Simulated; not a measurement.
# Mg3SeO: from a guess to a relaxed structure, part 4 of 4

Aim: relax a trial structure of Mg3SeO and see where it ends.

DFT PBE, scalar-relativistic, plane waves, PAW. The steps go on from the part before.

## (8) Summary of results

What follows sums up all 4 parts. Changes of volume or cell count from the first structure of part 1.

```
                                                              quantity                                                                       value
                                symmetry at the end (tolerance 0.02 Å)                                              space group P6_3/mmc (No. 194)
                                                     conventional cell  a = 5.600 Å, b = 5.600 Å, c = 7.986 Å, α = 90.00°, β = 90.00°, γ = 120.00°
                                                                volume                                                               21.69 Å³/atom
energy over the elements (uncorrected; H, N, O, F and Cl as molecules)                                                               -0.45 eV/atom
                                                       gap on the mesh                                                                     0.89 eV
```

The space group P6_3/mmc (No. 194) is kept, and the volume per atom grows by 26.4 % from the first guess. It lies below the elements, which doesn't yet make it stable: competing phases were not computed in this session. No finished test with a distortion of lower symmetry is shown, so the end may be a saddle point. Other magnetic orders were not searched.

Cost: 6 of the runs behind this (inputs of 10 atoms) took 11 s to 4 min of wall time each (median 66 s), on one thread of Intel Xeon at 2.5 GHz (Skylake/Cascade Lake). Of these: PBE single point (2 runs), 11 to 45 s each; PBE cell relaxation (3 runs), 87 s to 4 min each. Each time covers all that its run computed. The hosts were shared with other jobs. The program was a development build.
